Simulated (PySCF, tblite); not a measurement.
# CH2Al2Cl3F3: geometry, infrared bands and NMR shifts

What infrared bands and NMR shifts should CH2Al2Cl3F3 (`F[CH](F)[Al@H-]1[Cl+][Al@@-]([F])([Cl])[Cl+]1`) show?

The runs use tblite 0.8.0 and PySCF 2.14.0, with density-fitted response routines of our own; the level of theory stands in each step. All values are computed, except where a source is named. Atoms are numbered from 0 throughout.

## 1. The molecule as given

11 atoms, charge 0, multiplicity 1; geometry from: force field or distance geometry start.

Bonds of the start (Å): F0–C1 1.38, C1–F2 1.37, C1–Al3 1.98, Al3–Cl4 2.20, Cl4–Al5 2.20, Al5–F6 1.80, Al5–Cl7 2.21, Al5–Cl8 2.20, Cl8–Al3 2.20, C1–H9 1.12, Al3–H10 1.59.

## 2. Relaxing the molecule with GFN2-xTB

The job: settings as JSON, then the geometry in Å.

```
{"job": {"kind": "relax", "xc": "GFN2-xTB", "basis": "xTB"}, "charge": 0, "multiplicity": 1}
F     -2.600900     1.067000     0.757400
C     -1.820200    -0.069900     0.771400
F     -2.670300    -1.145100     0.716000
Al    -0.688500     0.012000    -0.850000
Cl     0.814300     1.601700    -0.635200
Al     2.285500     0.030400    -0.162500
F      3.787800     0.196700    -1.136000
Cl     2.726100    -0.224100     1.985100
Cl     0.925100    -1.480500    -0.993600
H     -1.240700    -0.043400     1.734400
H     -1.512700     0.057900    -2.213000
```

Run with:

```bash
OMP_NUM_THREADS=1 python probes_run.py task.json out
```

One launch serves the whole session: the jobs run in the order shown.

The program printed:

```text
step      E/eV     max force
  0    -910.12526    2.786
  1    -910.40911    1.964
  2    -910.62490    2.494
  3    -910.72011    0.514
  4    -910.73603    0.435
  5    -910.75880    0.456
  6    -910.77532    0.421
  7    -910.79266    0.278
  8    -910.80393    0.287
  9    -910.82126    0.376
 10    -910.83694    0.378
 11    -910.85075    0.317
 12    -910.86174    0.354
 13    -910.87290    0.335
 14    -910.88635    0.500
 15    -910.89990    0.474
 16    -910.91068    0.298
 17    -910.92210    0.334
 18    -910.93515    0.399
 19    -910.95071    0.444
 20    -910.96931    0.485
 21    -910.98810    0.406
 22    -911.00467    0.388
 23    -911.02354    0.608
 24    -911.03579    0.735
 25    -911.06300    0.552
 26    -911.07824    0.452
 27    -911.09878    0.339
 28    -911.10619    0.292
 29    -911.11809    0.269
 30    -911.12336    0.223
 31    -911.12698    0.130
 32    -911.12917    0.105
 33    -911.13063    0.094
 34    -911.13184    0.102
 35    -911.13339    0.111
 36    -911.13528    0.119
 37    -911.13748    0.155
 38    -911.13972    0.153
 39    -911.14171    0.117
 40    -911.14328    0.089
 41    -911.14457    0.094
 42    -911.14594    0.096
 43    -911.14775    0.099
 44    -911.14997    0.123
 45    -911.15221    0.150
 46    -911.15425    0.152
 47    -911.15645    0.138
 48    -911.15930    0.157
 49    -911.16280    0.228
 50    -911.16650    0.242
 51    -911.16989    0.176
 52    -911.17239    0.110
 53    -911.17393    0.105
 54    -911.17525    0.118
 55    -911.17692    0.134
 56    -911.17950    0.134
 57    -911.18338    0.168
 58    -911.18771    0.208
 59    -911.19116    0.238
 60    -911.19424    0.182
 61    -911.19607    0.212
 62    -911.19850    0.125
 63    -911.19996    0.098
 64    -911.20147    0.082
 65    -911.20260    0.095
 66    -911.20408    0.075
 67    -911.20571    0.067
 68    -911.20660    0.066
 69    -911.20695    0.092
 70    -911.20741    0.056
 71    -911.20807    0.067
 72    -911.20903    0.075
 73    -911.20949    0.087
 74    -911.20978    0.060
 75    -911.20997    0.053
 76    -911.21034    0.040
 77    -911.21061    0.047
 78    -911.21104    0.067
 79    -911.21143    0.079
 80    -911.21196    0.083
 81    -911.21255    0.071
 82    -911.21312    0.065
 83    -911.21352    0.063
 84    -911.21377    0.051
 85    -911.21399    0.032
 86    -911.21418    0.031
 87    -911.21432    0.029
 88    -911.21441    0.032
 89    -911.21451    0.031
 90    -911.21466    0.032
 91    -911.21491    0.042
 92    -911.21526    0.052
 93    -911.21560    0.047
 94    -911.21584    0.039
 95    -911.21602    0.036
 96    -911.21621    0.045
 97    -911.21647    0.063
 98    -911.21683    0.082
 99    -911.21736    0.095
100    -911.21808    0.092
101    -911.21883    0.096
102    -911.21941    0.054
103    -911.21969    0.083
104    -911.21986    0.051
105    -911.22007    0.033
106    -911.22025    0.043
107    -911.22039    0.036
108    -911.22071    0.034
109    -911.22114    0.072
110    -911.22210    0.082
111    -911.20708    0.716
112    -911.22271    0.109
113    -911.22312    0.065
114    -911.22376    0.049
115    -911.21286    0.564
116    -911.22448    0.060
117    -911.22485    0.050
118    -911.22502    0.106
119    -911.22548    0.027
120    -911.22556    0.026
121    -911.22567    0.027
122    -911.22577    0.027
123    -911.22601    0.021
124    -911.22614    0.022
125    -911.22626    0.022
126    -911.22634    0.030
127    -911.22643    0.035
128    -911.22661    0.037
129    -911.22689    0.039
130    -911.22736    0.059
131    -911.22800    0.105
132    -911.22922    0.135
133    -911.23168    0.136
134    -911.23328    0.217
135    -911.23328    0.129
136    -911.23640    0.097
137    -911.23703    0.094
138    -911.23779    0.050
139    -911.23817    0.065
140    -911.23839    0.032
141    -911.23857    0.036
142    -911.23870    0.036
143    -911.23883    0.037
144    -911.23894    0.022
145    -911.23903    0.014
146    -911.23906    0.009
```

The steps of the relaxation: (not every step is listed)

| step | energy from step 0 (eV) | largest force (eV/Å) |
| --- | --- | --- |
| 0 | 0.0000 | 2.7860 |
| 1 | -0.2839 | 1.9641 |
| 2 | -0.4996 | 2.4940 |
| 3 | -0.5948 | 0.5138 |
| 4 | -0.6108 | 0.4346 |
| 5 | -0.6335 | 0.4560 |
| 6 | -0.6501 | 0.4207 |
| 7 | -0.6674 | 0.2783 |
| 8 | -0.6787 | 0.2875 |
| 21 | -0.8628 | 0.4060 |
| 34 | -1.0066 | 0.1016 |
| 47 | -1.0312 | 0.1376 |
| 60 | -1.0690 | 0.1822 |
| 73 | -1.0842 | 0.0868 |
| 86 | -1.0889 | 0.0307 |
| 99 | -1.0921 | 0.0950 |
| 112 | -1.0974 | 0.1087 |
| 125 | -1.1010 | 0.0225 |
| 138 | -1.1125 | 0.0497 |
| 141 | -1.1133 | 0.0356 |
| 142 | -1.1134 | 0.0360 |
| 143 | -1.1136 | 0.0371 |
| 144 | -1.1137 | 0.0225 |
| 145 | -1.1138 | 0.0136 |
| 146 | -1.1138 | 0.0086 |

Close pairs (by a distance rule), those that changed most:

| bond | before (Å) | after (Å) | change (Å) |
| --- | --- | --- | --- |
| Al5–Cl7 | 2.207 | 2.015 | -0.192 |
| Al5–F6 | 1.798 | 1.649 | -0.148 |
| Al3–H10 | 1.593 | 1.527 | -0.067 |
| C1–F2 | 1.372 | 1.428 | +0.056 |
| F0–C1 | 1.379 | 1.425 | +0.045 |
| Al3–Cl8 | 2.203 | 2.168 | -0.035 |
| C1–H9 | 1.124 | 1.091 | -0.034 |
| Al3–Cl4 | 2.198 | 2.169 | -0.029 |

The end geometry stands in the next job.

## 3. Infrared spectrum with GFN2-xTB

The job: settings as JSON, then the geometry in Å.

```
{"job": {"kind": "ir", "xc": "GFN2-xTB", "basis": "xTB"}, "charge": 0, "multiplicity": 1}
F     -2.299216     1.089684     0.239878
C     -1.990288    -0.063549     1.017221
F     -2.305493    -1.076726     0.061419
Al    -0.542769     0.028400    -0.338212
Cl     0.917265     1.571289     0.100523
Al     2.423052     0.003829    -0.268472
F      2.765142     0.129318    -1.877152
Cl     3.779978    -0.127457     1.215065
Cl     0.894971    -1.584054    -0.155463
H     -2.748393    -0.126338     1.798714
H     -0.888825     0.158276    -1.819486
```

The program printed:

```text
mode    cm-1     km/mol
  1      27.5      0.35
  2      50.5      4.16
  3      71.8      3.61
  4      82.1      1.42
  5      93.2      0.70
  6      97.1      0.94
  7     128.3      8.62
  8     151.8     54.06
  9     168.4     13.25
 10     185.7      6.02
 11     199.4      3.83
 12     270.5      3.63
 13     321.1     51.18
 14     376.4     63.80
 15     379.8     78.97
 16     461.9     11.17
 17     556.5    114.91
 18     563.9    119.10
 19     602.1     27.28
 20     707.0    197.99
 21     758.6    215.52
 22     793.4    117.00
 23     945.5     51.16
 24    1130.8     38.71
 25    1173.8      0.21
 26    1883.9     78.64
 27    2964.4     18.41
```

Which atoms move in the most intense modes:

| cm⁻¹ | km/mol | atoms |
| --- | --- | --- |
| 376 | 63.8 | Al3 38 %, Cl4 26 %, Cl8 23 % |
| 380 | 79.0 | Al3 41 %, Cl8 22 %, Cl4 18 %, Al5 15 % |
| 556 | 114.9 | Al5 49 %, Cl7 36 %, F6 12 % |
| 564 | 119.1 | H10 88 % |
| 707 | 198.0 | H10 77 %, Al3 12 % |
| 759 | 215.5 | C1 52 %, F2 20 %, F0 20 % |
| 793 | 117.0 | Al5 49 %, F6 48 % |
| 1884 | 78.6 | H10 97 % |

## 4. Chemical shifts: PBE0/pcSseg-1

Same as in step 3 but for these lines:

```diff
@@ -1,2 +1,2 @@
-{"job": {"kind": "ir", "xc": "GFN2-xTB", "basis": "xTB"}, "charge": 0, "multiplicity": 1}
+{"job": {"kind": "nmr", "xc": "PBE0", "basis": "pcSseg-1"}, "charge": 0, "multiplicity": 1}
 F     -2.299216     1.089684     0.239878
```

With the program's defaults for keys left out, this is: GIAO PBE0/pcSseg-1 NMR shielding, non-relativistic, gas phase.

The program printed:

```text
coarse grid: 13704 points
cycle   1  E = -2203.2435811589  dE =  1.197e+00  |g| = 8.608e-01  |ddm| = 3.272e+00
cycle   2  E = -2203.0767209451  dE =  1.669e-01  |g| = 1.378e+00  |ddm| = 1.471e+00
cycle   3  E = -2203.3719148685  dE = -2.952e-01  |g| = 8.800e-02  |ddm| = 8.773e-01
cycle   4  E = -2203.3732295125  dE = -1.315e-03  |g| = 3.847e-02  |ddm| = 1.184e-01
cycle   5  E = -2203.3734989246  dE = -2.694e-04  |g| = 7.969e-03  |ddm| = 3.730e-02
cycle   6  E = -2203.3735084589  dE = -9.534e-06  |g| = 3.751e-03  |ddm| = 7.015e-03
cycle   7  E = -2203.3735104217  dE = -1.963e-06  |g| = 7.506e-04  |ddm| = 2.397e-03
final grid: 115784 points
cycle   8  E = -2203.4406098333  dE = -6.068e-05  |g| = 7.879e-03  |ddm| = 1.941e-02
cycle   9  E = -2203.4406007882  dE =  9.045e-06  |g| = 1.062e-02  |ddm| = 1.074e-02
cycle  10  E = -2203.4406198429  dE = -1.905e-05  |g| = 1.295e-03  |ddm| = 5.931e-03
cycle  11  E = -2203.4406200451  dE = -2.021e-07  |g| = 2.595e-04  |ddm| = 9.499e-04
cycle  12  E = -2203.4406200579  dE = -1.287e-08  |g| = 5.849e-05  |ddm| = 2.795e-04
cycle  13  E = -2203.4406200587  dE = -7.344e-10  |g| = 1.692e-05  |ddm| = 6.853e-05
converged SCF energy = -2203.4406200587

GIAO shielding tensors (ppm)
atom      isotropic    diamagn.    paramagn.     s11        s22        s33       span
  0 F      301.260     477.813    -176.553     98.183    278.812    526.784    428.601
  1 C       27.621     254.749    -227.128    -12.758     38.684     56.937     69.695
  2 F      301.925     477.931    -176.006     98.739    280.720    526.316    427.577
  3 Al     510.328     792.945    -282.616    474.847    481.922    574.216     99.369
  4 Cl     872.814    1150.832    -278.017    811.500    886.576    920.367    108.867
  5 Al     477.076     793.913    -316.837    411.331    447.584    572.313    160.982
  6 F      322.737     464.407    -141.670    285.795    298.525    383.891     98.096
  7 Cl     964.215    1147.908    -183.693    910.321    912.799   1069.526    159.205
  8 Cl     873.746    1150.830    -277.084    812.252    886.941    922.044    109.793
  9 H       24.143      28.876      -4.732     21.700     25.339     25.390      3.690
 10 H       27.528      28.939      -1.411     23.593     25.880     33.109      9.515
```

Run time: 33 s. Hardware: 1 thread of AMD EPYC 9R14, shared host; peak memory 0.94 GiB.

Shifts follow as δ = σ(reference) − σ, with reference shieldings (ppm) from runs at the same level and on the same kind of geometry: 1H TMS 31.72, 13C TMS 186.9, 19F CFCl3 170.9, 27Al AlH4- 490.0, 35Cl HCl 950. The references are single molecules in the gas phase. Shifts against hydride references such as AlH4− lie on their own scale. Atoms listed in one row are averaged.

| atoms | environment | σ (ppm) | δ (ppm) |
| --- | --- | --- | --- |
| C1 | sp3 CH bonded to Al and 2 F | 27.6 | 159.3 |
| H9 | hydrogen on an sp3 CH bonded to Al and 2 F | 24.14 | 7.57 |
| H10 | hydrogen on an aluminium bonded to C, 2 Cl, in a 4-membered ring | 27.53 | 4.19 |
| F0, F2 | fluorine of a CF2 group | 301.6 | -130.6 |
| F6 | fluorine bonded to Al | 322.7 | -151.8 |
| Al5 | aluminium bonded to 3 Cl, F, in a 4-membered ring | 477.1 | 12.9 |
| Al3 | aluminium bonded to C, 2 Cl, H, in a 4-membered ring | 510.3 | -20.4 |
| Cl4, Cl8 | chlorine bonded to 2 Al, in a 4-membered ring | 873 | 76 |
| Cl7 | chlorine bonded to Al | 964 | -14 |

Charges from the same density, by scheme (e):

| atoms | Mulliken | IAO | Hirshfeld | ESP fit |
| --- | --- | --- | --- | --- |
| F0, F2 | -0.33 | -0.29 | -0.08 | -0.03 |
| C1 | 0.17 | 0.03 | -0.02 | -0.38 |
| Al3 | 0.83 | 0.81 | 0.31 | 0.32 |
| Cl4, Cl8 | -0.28 | -0.21 | 0.00 | -0.06 |
| Al5 | 1.06 | 1.10 | 0.46 | 0.73 |
| F6 | -0.48 | -0.57 | -0.30 | -0.37 |
| Cl7 | -0.31 | -0.33 | -0.17 | -0.25 |

Mayer bond orders: F0–C1 0.73, C1–F2 0.73, C1–Al3 0.60, Al3–Cl4 0.56, Cl4–Al5 0.58, Al5–F6 0.89, Al5–Cl7 1.08, Al5–Cl8 0.57, Cl8–Al3 0.56.

Orbitals, density, ELF and potential are computed afterwards from the orbital file.

Frontier orbitals at PBE0/pcSseg-1, with the share of their density that lies nearest to each atom:

| orbital | energy (eV) | lies on |
| --- | --- | --- |
| HOMO | -8.17 | C1 50 %; F0, F2 about 15 % each; Al3 8 % |
| LUMO | -0.17 | Al5 30 %; Cl7 22 %; F6 17 % |

ELF in a plane through or near 7 of the atoms.

Ten even steps from '0' (0.00) to '9' (1.00):
```
0000000000000000000000000000
0000000000000000000000000000
0000000000000044100000000000
0000000000002899950000000000
0000012220005999993000000000
0000146753005999992000000000
0000277584002999950000000000
0000277384001323510000000000
0000157731011086000000000000
0000022162011078011100000000
0001131587011101781231000000
0014577220010127986399700000
0036887862100017996999920000
0147824674000006987999920000
0036823784000001542599700000
0014788874100000000022000000
0001467753000000000000000000
0000123320000000000000000000
0000000000000000000000000000
0000000000000000000000000000
```
The map spans 12.2 Å across and 9.1 Å up, centred on the molecule. Atoms in the plane (x, y in Å): C1 (2.1, -0.7), Al3 (0.5, 0.4), Al5 (-2.4, -0.2), F6 (-3.0, 1.4), Cl7 (-3.5, -1.9), H9 (3.0, -1.3), H10 (0.6, 1.9).

On the surface of density 0.002 e/bohr³ the electrostatic potential runs from -1.25 V near F6 to 2.04 V near Al5.

## 5. Outcome

| quantity | value |
| --- | --- |
| strongest single infrared mode (GFN2-xTB) | 759 cm⁻¹, 216 km/mol |
| zero-point energy (GFN2-xTB) | 21.7 kcal/mol |
| 13C shifts against TMS (PBE0/pcSseg-1) | 159.3 ppm |
| 1H shifts against TMS (PBE0/pcSseg-1) | 7.57, 4.19 ppm |
| 19F shifts against CFCl3 (PBE0/pcSseg-1) | -130.6, -151.8 ppm |
| 27Al shifts against AlH4- (PBE0/pcSseg-1) | 12.9, -20.4 ppm |
| 35Cl shifts against HCl (PBE0/pcSseg-1) | 76, -14 ppm |
| surface potential, least and greatest | -1.25 V and 2.04 V |

What this shows: The optimisation took 146 steps and gained 1.114 eV; among the bonded pairs, Al5–Cl7 changed most, from 2.207 to 2.015 Å. No mode is imaginary among the 27: a minimum at this level. The strongest single mode, at 759 cm⁻¹, moves mainly C1. Unscaled tight-binding wavenumbers are off by several per cent, some by more. Its intensities can rank the bands wrongly. The most deshielded hydrogen is H9 (hydrogen on an sp3 CH bonded to Al and 2 F), at 7.57 ppm: its carbon carries F, hence the downfield position. At PBE0/pcSseg-1: The largest span, 428 ppm, is at F0, F2, where the paramagnetic term is -176 ppm.
